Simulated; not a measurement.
# Ta2S3: a trial structure relaxed, part 3 of 4

Where does this trial cell of Ta2S3 go when cell and atoms are let free?

DFT PBE, scalar-relativistic, plane waves, PAW. Earlier steps stand in the parts before.

### Step 5. Another rough relaxation

The end of the coarse run is made exact in the group found at a tolerance of 0.06 Å and reduced to its primitive cell.

input.yaml reads:

```yaml
crystal:
  lattice:
    - [4.7297879303, 0.0, 0.0]
    - [0.0, 4.7297879303, 0.0]
    - [0.0, 0.0, 4.7297879303]
  atoms:
    - { symbol: Ta, position: [0.5, 0.5, 0.5], spin: 1.38 }
    - { symbol: Ta, position: [0.0, 0.0, 0.0], spin: 1.38 }
    - { symbol: S, position: [0.5, 0.0, 0.0] }
    - { symbol: S, position: [0.0, 0.5, 0.0] }
    - { symbol: S, position: [0.0, 0.0, 0.5] }
basis:
  ecutwfc: 420
kpoints:
  mp_grid: { grid: [4, 4, 4] }
hamiltonian:
  xc: pbe
scf:
  occupations: { method: gaussian, width: 0.1 }
  lower_state_search: "off"
output:
  forces: true
  stress: true
  eigenvalues: true
  populations: true
magnetization:
  spin_polarized: true
relax:
  adjacent_minimum: "off"
  f_tol: 0.04
  max_steps: 70
  cell: { stress_tol: 0.4 }
```

Command:

```bash
$ dft run input.yaml --threads 1 --pin off --max-ram 2560MiB --backend cpu --events-out ev --progress --plain --runs-dir out
```

Output:

```text
Warning: RAYON_NUM_THREADS=1 ignored (pool sized by the plan → 1); use --threads N
Engine: dft, aarch64-unknown-linux-gnu
Pseudopotentials: kind: paw
Pseudopotential: Ta, paw, valence charge 13, recommended cutoff 420 eV (normal), Ta.paw
Pseudopotential: S, paw, valence charge 6, recommended cutoff 420 eV (normal), S.paw
Functional definition: PBE
  parameter kappa = 0.804
  parameter beta = 0.06672455060314922
  exchange = pbe_x(kappa = kappa, mu = beta*pi^2/3)
  correlation = pbe_c(beta = beta)
Crystal: 5 atoms, lattice volume = 105.810 Å³
Basis set: ecut = 420 eV, 2103 PW (Γ), exchange–correlation on 64×64×64 points (8 copies of the dense FFT grid, shifted against one another)
Bands: 29, of which v1, the nominal top of the filled ones, is band 22 counted from 1 (21 counted from 0)
Symmetry: 48 space group operations
Space group: Pm-3m (ITA 221), of the structure as read, at distance tolerance 4.7e-5 Å
Magnetic group: BNS 221.92 (UNI 1594), of the structure as read, at distance tolerance 4.7e-5 Å
k-points: 10 of 64
Non-local potential: Ta, projectors of the file, l = 0: 3, l = 1: 2, l = 2: 2, l = 3: 1
Non-local potential: S, projectors of the file, l = 0: 2, l = 1: 2, l = 2: 2
PAW form: soft (Blöchl's): semilocal exchange-correlation on the pseudo side does not see the compensation charge
PAW one-centre angular grid: Ta, 590 points (default); XC on 64 Gauss nodes
PAW one-centre angular grid: S, 110 points (default); XC on 64 Gauss nodes
Initial density: superposition of atomic densities (chi_scale 0.1, normalization cell, long waves kept (reshape's long-wave potential 0.00 eV rms))
Starting moments: Σ|m| = 2.76 μB on 2 of 5 sites
Initial wavefunctions: pseudopotential atomic-orbital guess
Functional: x = pbe(κ = 0.804, μ = 0.2195149727645171), c = pbe(β = 0.06672455060314922)
SCF iter   1: F=—  HF=-22568.293560 eV  |F-HF|=—  |Δ(HF+E_count)|=         —  Δρ=3.63e-2 (↑2.23e-2 ↓3.63e-2)  dr2=2.64e0  dr2_m=5.90e-1  M=2.101 μB ∫|m|=2.141 μB  β_m=0.30  ethr=3.10e-3  ⟨swp⟩=7.0  Hψ=5628  notcnv=0  defer=1
automatic band count: the SCF goes on with 34 bands, as 29 were too few: the levels above may hold too much charge
preconditioner: auto → Kerker (q_TF=auto, 2.357 Å⁻¹)  [metal: Δε(μ)=0.025 eV  Ē_g=8.468 eV  σ=0.100 eV  W_gap=0.14  n_scr=26 (ndim 8)  ℏωp=19.1 eV  f_vac=0.000  D(μ)=6.58/eV (n_scr^D=80)]
spin=Collinear: Kerker preconditioning applied to the charge; magnetization (m = ρ↑ − ρ↓) channel mixes plain (no charge-response kernel on spin).
SCF iter   2: F=—  HF=-22568.206640 eV  |F-HF|=—  |Δ(HF+E_count)|=   8.69e-2  Δρ=2.50e-2 (↑1.88e-2 ↓2.50e-2)  dr2=5.13e-1  dr2_m=3.36e-1  M=2.259 μB ∫|m|=2.365 μB  β_m=0.30  ethr=3.10e-3  ⟨swp⟩=1.4  Hψ=855  notcnv=0  defer=4
SCF iter   3: F=—  HF=-22568.224311 eV  |F-HF|=—  |Δ(HF+E_count)|=   1.77e-2  Δρ=1.69e-2 (↑1.45e-2 ↓1.69e-2)  dr2=1.73e-1  dr2_m=1.91e-1  M=2.472 μB ∫|m|=2.571 μB  β_m=0.30  ethr=1.17e-3  ⟨swp⟩=1.6  Hψ=672  notcnv=0  defer=38
SCF iter   4: F=—  HF=-22568.258785 eV  |F-HF|=—  |Δ(HF+E_count)|=   3.45e-2  Δρ=1.18e-2 (↑1.18e-2 ↓1.06e-2)  dr2=1.86e-2  dr2_m=1.18e-1  M=2.692 μB ∫|m|=2.778 μB  β_m=0.30  ethr=3.93e-4  ⟨swp⟩=2.5  Hψ=1073  notcnv=0  defer=43
SCF iter   5: F=—  HF=-22568.323067 eV  |F-HF|=—  |Δ(HF+E_count)|=   6.43e-2  Δρ=9.46e-3 (↑9.46e-3 ↓8.67e-3)  dr2=4.05e-3  dr2_m=7.89e-2  M=2.902 μB ∫|m|=2.999 μB  β_m=0.30  ethr=4.22e-5  ⟨swp⟩=2.4  Hψ=1134  notcnv=0  defer=55
SCF iter   6: F=—  HF=-22568.380411 eV  |F-HF|=—  |Δ(HF+E_count)|=   5.73e-2  Δρ=8.93e-3 (↑8.93e-3 ↓7.35e-3)  dr2=1.36e-2  dr2_m=6.33e-2  M=3.153 μB ∫|m|=3.252 μB  β_m=0.30  ethr=9.21e-6  ⟨swp⟩=2.0  Hψ=1028  notcnv=0  defer=57
SCF iter   7: F=—  HF=-22568.430542 eV  |F-HF|=—  |Δ(HF+E_count)|=   5.01e-2  Δρ=6.73e-3 (↑6.31e-3 ↓6.73e-3)  dr2=4.20e-3  dr2_m=4.09e-2  M=3.295 μB ∫|m|=3.397 μB  β_m=0.30  ethr=9.21e-6  ⟨swp⟩=2.0  Hψ=1016  notcnv=0  defer=63
SCF iter   8: F=—  HF=-22568.471524 eV  |F-HF|=—  |Δ(HF+E_count)|=   4.10e-2  Δρ=6.42e-3 (↑6.42e-3 ↓5.77e-3)  dr2=2.68e-3  dr2_m=3.58e-2  M=3.466 μB ∫|m|=3.578 μB  β_m=0.30  ethr=9.21e-6  ⟨swp⟩=2.0  Hψ=1040  notcnv=0  defer=63
SCF iter   9: F=—  HF=-22568.506357 eV  |F-HF|=—  |Δ(HF+E_count)|=   3.48e-2  Δρ=6.16e-3 (↑6.16e-3 ↓4.51e-3)  dr2=1.71e-2  dr2_m=2.70e-2  M=3.543 μB ∫|m|=3.679 μB  β_m=0.30  ethr=6.09e-6  ⟨swp⟩=2.0  Hψ=1017  notcnv=0  defer=63
SCF iter  10: F=—  HF=-22568.527141 eV  |F-HF|=—  |Δ(HF+E_count)|=   2.08e-2  Δρ=4.38e-3 (↑4.38e-3 ↓3.42e-3)  dr2=6.21e-3  dr2_m=1.45e-2  M=3.554 μB ∫|m|=3.709 μB  β_m=0.30  ethr=6.09e-6  ⟨swp⟩=2.0  Hψ=955  notcnv=0  defer=63
SCF iter  11: F=—  HF=-22568.539394 eV  |F-HF|=—  |Δ(HF+E_count)|=   1.23e-2  Δρ=2.90e-3 (↑2.90e-3 ↓2.63e-3)  dr2=5.29e-4  dr2_m=7.40e-3  M=3.557 μB ∫|m|=3.727 μB  β_m=0.30  ethr=6.09e-6  ⟨swp⟩=2.0  Hψ=927  notcnv=0  defer=63
Mixer restart at iter 11: flushing history
spin-set hold released at iteration 11 (site moments contracting): the magnetisation degrees of freedom join the quasi-Newton model from the next iteration; the mixer history was flushed
SCF iter  12: F=—  HF=-22568.547034 eV  |F-HF|=—  |Δ(HF+E_count)|=   7.64e-3  Δρ=2.30e-3 (↑2.30e-3 ↓1.97e-3)  dr2=7.41e-4  dr2_m=4.40e-3  M=3.560 μB ∫|m|=3.748 μB  β_m=0.65  ethr=1.20e-6  ⟨swp⟩=2.0  Hψ=1030  notcnv=0  defer=63
SCF iter  13: F=—  HF=-22568.557530 eV  |F-HF|=—  |Δ(HF+E_count)|=   1.05e-2  Δρ=3.36e-4 (↑3.36e-4 ↓2.69e-4)  dr2=1.12e-4  dr2_m=7.45e-5  M=3.562 μB ∫|m|=3.811 μB  β_m=0.64  ethr=1.20e-6  ⟨swp⟩=2.6  Hψ=1231  notcnv=0  defer=63
SCF iter  14: F=—  HF=-22568.557561 eV  |F-HF|=—  |Δ(HF+E_count)|=   3.06e-5  Δρ=1.36e-4 (↑1.31e-4 ↓1.36e-4)  dr2=1.53e-5  dr2_m=1.52e-5  M=3.562 μB ∫|m|=3.813 μB  β_m=0.82  ethr=2.54e-7  ⟨swp⟩=2.2  Hψ=1005  notcnv=0  defer=64
SCF iter  15: F=—  HF=-22568.557306 eV  |F-HF|=—  |Δ(HF+E_count)|=   2.55e-4  Δρ=3.54e-5 (↑3.54e-5 ↓3.03e-5)  dr2=1.55e-6  dr2_m=8.44e-7  M=3.562 μB ∫|m|=3.818 μB  β_m=0.91  ethr=3.48e-8  ⟨swp⟩=2.0  Hψ=942  notcnv=0  defer=64
iter 16 did not close the SCF: its close was put off for a magnetic moment that had not settled (scf_convergence_deferred on its scf_iter line)
SCF iter  16: F=-22568.557308 eV  HF=-22568.557308 eV  |F-HF|=3.10e-8  |Δ(HF+E_count)|=   1.75e-6  Δρ=5.74e-6 (↑4.94e-6 ↓5.74e-6)  dr2=5.97e-8  dr2_m=1.40e-8  M=3.562 μB ∫|m|=3.819 μB  β_m=0.96  ethr=2.27e-10  ⟨swp⟩=9.0  Hψ=3313  notcnv=0
iter 17 did not close the SCF: its close was put off until two iterations running show no level that it waits for move by more than its bar (scf_convergence_deferred on its scf_iter line)
SCF iter  17: F=-22568.557308 eV  HF=-22568.557308 eV  |F-HF|=4.94e-9  |Δ(HF+E_count)|=   5.21e-8  Δρ=2.15e-6 (↑2.15e-6 ↓1.14e-6)  dr2=1.53e-8  dr2_m=6.39e-10  M=3.562 μB ∫|m|=3.819 μB  β_m=0.96  ethr=1.36e-10  ⟨swp⟩=2.3  Hψ=2121  notcnv=0
SCF iter  18: F=-22568.557308 eV  HF=-22568.557308 eV  |F-HF|=5.20e-10  |Δ(HF+E_count)|=   1.93e-9  Δρ=4.04e-7 (↑4.04e-7 ↓3.96e-7)  dr2=7.60e-10  dr2_m=3.46e-11  M=3.562 μB ∫|m|=3.819 μB  ethr=3.48e-11  ⟨swp⟩=2.2  Hψ=1893  notcnv=0
SCF 1 converged in 18 iterations: F = -22568.557308 eV  dr2 = 7.60e-10
relax step   1: F+E_penalty+E_count = -22568.55730767 eV  Δ(F+E_penalty+E_count) = +0.000e0 eV  max|allowed force component| = 3.550e-30 eV/Å  Δτ_max = 0.0000 Å  P = +0.557 GPa  Ω = 105.810 Å³  (18 SCF iters, dr2 threshold 1.00e-7 eV, accepted)
Crystal: 5 atoms, lattice volume = 106.497 Å³
Bands: 34, of which v1, the nominal top of the filled ones, is band 22 counted from 1 (21 counted from 0)
Initial density: handed on by an earlier stage of this run
Starting moments: Σ|m| = 2.76 μB on 2 of 5 sites; this step starts from the density that it was given
Initial wavefunctions: those handed on with the density
iter 1 solved again at ethr=2.90e-6 eV; its pass at ethr=3.10e-3 eV (dr2=1.27e-3 eV) is discarded
SCF iter   1: F=—  HF=-22568.558343 eV  |F-HF|=—  |Δ(HF+E_count)|=         —  Δρ=3.96e-4 (↑3.96e-4 ↓3.47e-4)  dr2=1.28e-3  dr2_m=4.24e-5  M=3.562 μB ∫|m|=3.828 μB  β_m=0.30  ethr=2.90e-6  ⟨swp⟩=2.9  Hψ=2981  notcnv=0
preconditioner: auto → Kerker (q_TF=auto, 2.355 Å⁻¹)  [metal: Δε(μ)=0.005 eV  Ē_g=8.608 eV  σ=0.100 eV  W_gap=0.03  n_scr=26 (ndim 8)  ℏωp=19.0 eV  f_vac=0.000  D(μ)=3.51/eV (n_scr^D=26)]
spin=Collinear: Kerker preconditioning applied to the charge; magnetization (m = ρ↑ − ρ↓) channel mixes plain (no charge-response kernel on spin).
SCF iter   2: F=—  HF=-22568.558208 eV  |F-HF|=—  |Δ(HF+E_count)|=   1.35e-4  Δρ=2.35e-4 (↑1.84e-4 ↓2.35e-4)  dr2=3.45e-4  dr2_m=1.37e-5  M=3.562 μB ∫|m|=3.827 μB  β_m=0.45  ethr=2.90e-6  ⟨swp⟩=1.0  Hψ=680  notcnv=0
SCF iter   3: F=—  HF=-22568.558158 eV  |F-HF|=—  |Δ(HF+E_count)|=   5.06e-5  Δρ=8.97e-5 (↑8.41e-5 ↓8.97e-5)  dr2=2.60e-5  dr2_m=3.27e-6  M=3.562 μB ∫|m|=3.826 μB  β_m=0.70  ethr=7.85e-7  ⟨swp⟩=1.3  Hψ=688  notcnv=0
SCF iter   4: F=—  HF=-22568.558157 eV  |F-HF|=—  |Δ(HF+E_count)|=   9.05e-7  Δρ=2.29e-5 (↑2.29e-5 ↓1.56e-5)  dr2=1.95e-6  dr2_m=9.13e-8  M=3.562 μB ∫|m|=3.826 μB  β_m=0.85  ethr=5.92e-8  ⟨swp⟩=2.0  Hψ=939  notcnv=0
SCF iter   5: F=-22568.558157 eV  HF=-22568.558157 eV  |F-HF|=8.33e-8  |Δ(HF+E_count)|=   2.23e-7  Δρ=6.31e-6 (↑6.31e-6 ↓4.95e-6)  dr2=2.36e-7  dr2_m=4.81e-9  M=3.562 μB ∫|m|=3.826 μB  ethr=1.14e-9  ⟨swp⟩=5.2  Hψ=2634  notcnv=0
SCF 2 converged in 5 iterations: F = -22568.558157 eV  dr2 = 2.36e-7
relax step   2: F+E_penalty+E_count = -22568.55815695 eV  Δ(F+E_penalty+E_count) = -8.493e-4 eV  max|allowed force component| = 7.606e-30 eV/Å  Δτ_max = 0.0000 Å  P = -0.106 GPa  Ω = 106.497 Å³  energy of the carried Pulay correction = -1.075e-4 eV  (5 SCF iters, dr2 threshold 5.00e-7 eV, accepted)
Initial wavefunctions: pseudopotential atomic-orbital guess (no wavefunctions were taken with the density)
iter 1 solved again at ethr=3.53e-7 eV; its pass at ethr=3.10e-3 eV (dr2=1.55e-4 eV) is discarded
SCF iter   1: F=—  HF=-22568.558071 eV  |F-HF|=—  |Δ(HF+E_count)|=         —  Δρ=7.07e-5 (↑7.07e-5 ↓5.94e-5)  dr2=6.29e-7  dr2_m=3.82e-8  M=3.562 μB ∫|m|=3.826 μB  β_m=0.30  ethr=3.53e-7  ⟨swp⟩=2.9  Hψ=4648  notcnv=0
preconditioner: auto → Kerker (q_TF=auto, 2.355 Å⁻¹)  [metal: Δε(μ)=0.101 eV  Ē_g=8.603 eV  σ=0.100 eV  W_gap=0.43  n_scr=26 (ndim 8)  ℏωp=19.0 eV  f_vac=0.000  D(μ)=3.47/eV (n_scr^D=26)]
spin=Collinear: Kerker preconditioning applied to the charge; magnetization (m = ρ↑ − ρ↓) channel mixes plain (no charge-response kernel on spin).
SCF iter   2: F=—  HF=-22568.558173 eV  |F-HF|=—  |Δ(HF+E_count)|=   1.02e-4  Δρ=4.96e-5 (↑4.96e-5 ↓4.18e-5)  dr2=2.75e-7  dr2_m=1.71e-8  M=3.562 μB ∫|m|=3.826 μB  β_m=0.61  ethr=1.43e-9  ⟨swp⟩=2.0  Hψ=867  notcnv=0
SCF iter   3: F=—  HF=-22568.558276 eV  |F-HF|=—  |Δ(HF+E_count)|=   1.03e-4  Δρ=6.02e-6 (↑6.02e-6 ↓5.20e-6)  dr2=2.42e-8  dr2_m=4.40e-10  M=3.562 μB ∫|m|=3.826 μB  β_m=0.65  ethr=6.26e-10  ⟨swp⟩=2.0  Hψ=911  notcnv=0
SCF iter   4: F=—  HF=-22568.558278 eV  |F-HF|=—  |Δ(HF+E_count)|=   1.38e-6  Δρ=1.52e-6 (↑1.52e-6 ↓1.35e-6)  dr2=4.75e-9  dr2_m=7.78e-11  M=3.562 μB ∫|m|=3.826 μB  β_m=0.83  ethr=5.49e-11  ⟨swp⟩=1.6  Hψ=784  notcnv=0
SCF iter   5: F=-22568.558278 eV  HF=-22568.558278 eV  |F-HF|=8.37e-11  |Δ(HF+E_count)|=   6.73e-8  Δρ=2.85e-7 (↑2.85e-7 ↓2.06e-7)  dr2=2.91e-10  dr2_m=6.48e-12  M=3.562 μB ∫|m|=3.826 μB  ethr=7.27e-12  ⟨swp⟩=4.6  Hψ=2039  notcnv=0
SCF 3 converged in 5 iterations: F = -22568.558278 eV  dr2 = 2.91e-10
relax step   3: F+E_penalty+E_count = -22568.55827766 eV  Δ(F+E_penalty+E_count) = -1.207e-4 eV  max|allowed force component| = 7.251e-30 eV/Å  Δτ_max = 0.0000 Å  P = -0.106 GPa  Ω = 106.497 Å³  stress off target by 1.06e-1 GPa  SCF on the basis re-selected at this cell (its energy is not comparable with the rows above)  (5 SCF iters)
basis re-selected at this cell: Δ(F+E_penalty+E_count) = -1.207e-4 eV, ΔP = +0.001 GPa vs the last step (what re-selecting the basis moved, of the pressure what is left beyond the Pulay correction that the steps carried, after the strain that the cell walked since its last selection, with what the two solves' SCF thresholds leave and, on support functions, any second-order correction that the steps lacked; it is no measure of the basis error at this ecutwfc). This SCF's stress stands 1.06e-1 GPa from its target on what of the cell is left free (relax.cell.stress_tol is 4.00e-1 GPa) and its largest allowed force component is 7.25e-30 eV/Å (relax.f_tol is 4.00e-2 eV/Å): within both
SCF converged after 5 iterations
Magnetization: 3.5622 μB (23.7811 up, 20.2189 down)
Absolute magnetization: 3.8255 μB (∫|ρ↑−ρ↓|, with the PAW one-centre terms)
Spin contamination: 0.0792 ħ² per cell (⟨S²⟩ above its minimum at these occupations)
Per-site moments (μB) at R_I (Å): [(2.421374964708739, 1.3825750821293976), (0.2521099418747405, 0.9776282160732447), (-0.02874196047309046, 0.9776282160732447), (-0.028741960473089873, 0.9776282160732447), (-0.02874196047309032, 0.9776282160732447)]
Free energy (F): -22568.558278 eV
Harris-Foulkes:  -22568.558278 eV  (|F-HF|=8.37e-11)
Internal energy: -22568.540927 eV  (E = F + TS)
E sigma→0 (E₀):  -22568.549602 eV
Entropy (-TS):   -0.017351 eV (-3.470 meV/atom)
Fermi energy:    10.385478 eV
--- Per-component energies (eV) ---
  E_band       = -406.579833
  E_kinetic    = 1050.320854
  E_local      = -2148.485390  (includes V_loc(G=0)·N_el)
  E_nonlocal   = 113.474509
  E_hartree    = 741.990383
  E_xc         = -725.251370
  E_vxc        = -666.530500  (∫ρ·V_xc dr)
  E_paw        = -18593.337296  (= ΣΔE_a)
  E_vpaw       = -239.340575  (= ΣTr[D̂ρ^β])
  E_aug_tail   = 0.000282  (compensation charges beyond the density's cutoff)
  E_ewald      = -3007.252898
  E_smearing   = -0.017351  (= −TS)
  E_closure    = 0.000000  (closes the sum)
  Σ components = -22568.558278   (vs F -22568.558278, Δ=0.00e0)
--- Forces (eV/Å), atoms counted from 1 ---
  atom   1  Ta     0.00000000    -0.00000000    -0.00000000
  atom   2  Ta     0.00000000    -0.00000000    -0.00000000
  atom   3  S      0.00000000    -0.00000000     0.00000000
  atom   4  S     -0.00000000     0.00000000    -0.00000000
  atom   5  S     -0.00000000     0.00000000    -0.00000000
  max |Σ_I F_I| component: 1.11e-29 eV/Å
--- Stress (GPa, compression-positive) ---
       -0.105762      -0.000000       0.000000
       -0.000000      -0.105762       0.000000
        0.000000       0.000000      -0.105762
  P = ⅓ Tr σ = -0.1058 GPa (-1.058 kbar)
--- Band table (eV; the first three rows and the last of 20) ---
  k-point 0 ↑: bands = ["-59.1917", "-58.8367", "-25.7865", "-25.7865", "-25.7865", "-25.4493", "-25.4493", "-25.4493", "-4.5317", "-2.8916", "-2.8916", "5.2824", "5.2824", "5.2824", "7.9518", "7.9518", "7.9518", "8.5007", "8.5007", "8.5007", "8.5566", "8.6782", "8.6782", "8.6782", "9.1593", "9.1593", "10.3823", "10.3823", "10.3823", "12.0393", "12.0393", "14.6571", "17.4104", "17.4104"]
  k-point 1 ↑: bands = ["-59.1916", "-58.8366", "-25.7874", "-25.7863", "-25.7863", "-25.4552", "-25.4492", "-25.4492", "-4.2796", "-2.8685", "-2.8411", "4.4885", "5.3595", "5.3595", "6.6733", "6.6938", "6.6938", "7.1044", "8.3425", "8.3425", "8.6868", "9.5202", "10.0575", "10.1197", "10.2273", "10.2632", "10.2632", "11.1044", "11.1044", "11.9931", "13.0086", "15.3947", "16.6045", "16.8547"]
  k-point 2 ↑: bands = ["-59.1916", "-58.8366", "-25.7883", "-25.7861", "-25.7861", "-25.4611", "-25.4492", "-25.4492", "-3.9892", "-2.8450", "-2.8024", "3.8853", "5.5374", "5.6067", "5.6067", "5.9185", "5.9185", "6.6293", "8.1977", "8.1977", "8.9785", "9.7530", "9.9373", "10.9884", "11.2893", "11.2893", "11.8741", "12.0432", "12.0432", "12.0506", "12.2802", "14.0253", "15.7396", "15.7396"]
  k-point 9 ↓: bands = ["-58.6728", "-58.2334", "-25.2302", "-25.2302", "-25.2302", "-24.4464", "-24.4464", "-24.4464", "-2.6647", "-2.6647", "-2.6647", "2.6913", "4.4274", "4.4274", "4.4274", "4.5630", "4.5630", "9.3812", "9.3812", "9.3812", "10.0731", "11.6391", "11.6391", "11.6391", "12.2591", "12.2591", "12.8682", "12.8682", "12.8682", "16.9640", "16.9640", "16.9640", "18.3084", "18.3084"]
--- Relaxed structure (2 steps of the walk, 2 accepted, 1 SCFs on fresh bases) ---
  F+E_penalty+E_count = -22568.55827766 eV   max|allowed force component| = 7.251e-30 eV/Å   (the final SCF, on the basis selected at the relaxed cell)
  cell:  # Å, volume = 106.4975 Å³
    - [4.740015593082399, -6.419766481290786e-35, 0.0]
    - [6.419766481290786e-35, 4.740015593082399, -6.419766481290786e-35]
    - [6.419766481290786e-35, -6.419766481290786e-35, 4.740015593082399]
  atoms:
    - { symbol: Ta, position: [0.5, 0.5, 0.5] }
    - { symbol: Ta, position: [4.24157923138876e-38, -1.1664342886319089e-37, -3.1811844235415705e-38] }
    - { symbol: S, position: [0.5, -9.676102621605714e-38, 1.1399244184357292e-37] }
    - { symbol: S, position: [4.2415792313888484e-38, 0.5, 6.097270145121261e-38] }
    - { symbol: S, position: [4.2415792313888484e-38, -2.02800507000775e-37, 0.5] }
--- Löwdin populations: 5 sites ---
  site symbol       q [e]    m [muB]
     0     Ta     12.3567     3.1990
     1     Ta     12.4935     0.4734
     2      S      6.2938    -0.0678
     3      S      6.2938    -0.0678
     4      S      6.2938    -0.0678
  spilling = 0.006101 (of n_electrons = 44.000000)
```

Run time: 13 s. Hardware: 1 thread of Arm Neoverse V2, shared host; peak memory 0.38 GiB.

The steps of the relaxation:

| step | energy from step 1 (eV/cell) | largest force component (eV/Å) | pressure (GPa) | volume (Å³) |
| --- | --- | --- | --- | --- |
| 1 | 0.0000 | 0.0000 | 0.56 | 105.81 |
| 2 | -0.0008 | 0.0000 | -0.11 | 106.50 |
| 3 | -0.0010 | 0.0000 | -0.11 | 106.50 |

Step 1 is the start. Step 3 repeats the geometry before it on a plane-wave basis chosen anew for that cell, so its energy need not be comparable with the rows above.

|  | before | after | change |
| --- | --- | --- | --- |
| a (Å) | 4.730 | 4.740 | +0.2 % |
| b (Å) | 4.730 | 4.740 | +0.2 % |
| c (Å) | 4.730 | 4.740 | +0.2 % |
| volume (Å³/atom) | 21.16 | 21.30 | +0.7 % |
| shortest distance (Å) | 2.365 | 2.370 | +0.2 % |
| space group (0.01 Å) | Pm-3m | Pm-3m | same |

Forces and stress were held to the start's 48 operations: a distortion of lower symmetry was not tested.

Per atom:

```csv
atom,moment in the atom's sphere (μB),Löwdin electrons
Ta1,2.42,12.36
Ta2,0.25,12.49
S3,-0.03,6.29
S4,-0.03,6.29
S5,-0.03,6.29
```

The Löwdin counts miss 0.27 of the 44 electrons, which the atomic orbitals do not span, so they are no charges.

(Continued in part 4 of 4.)
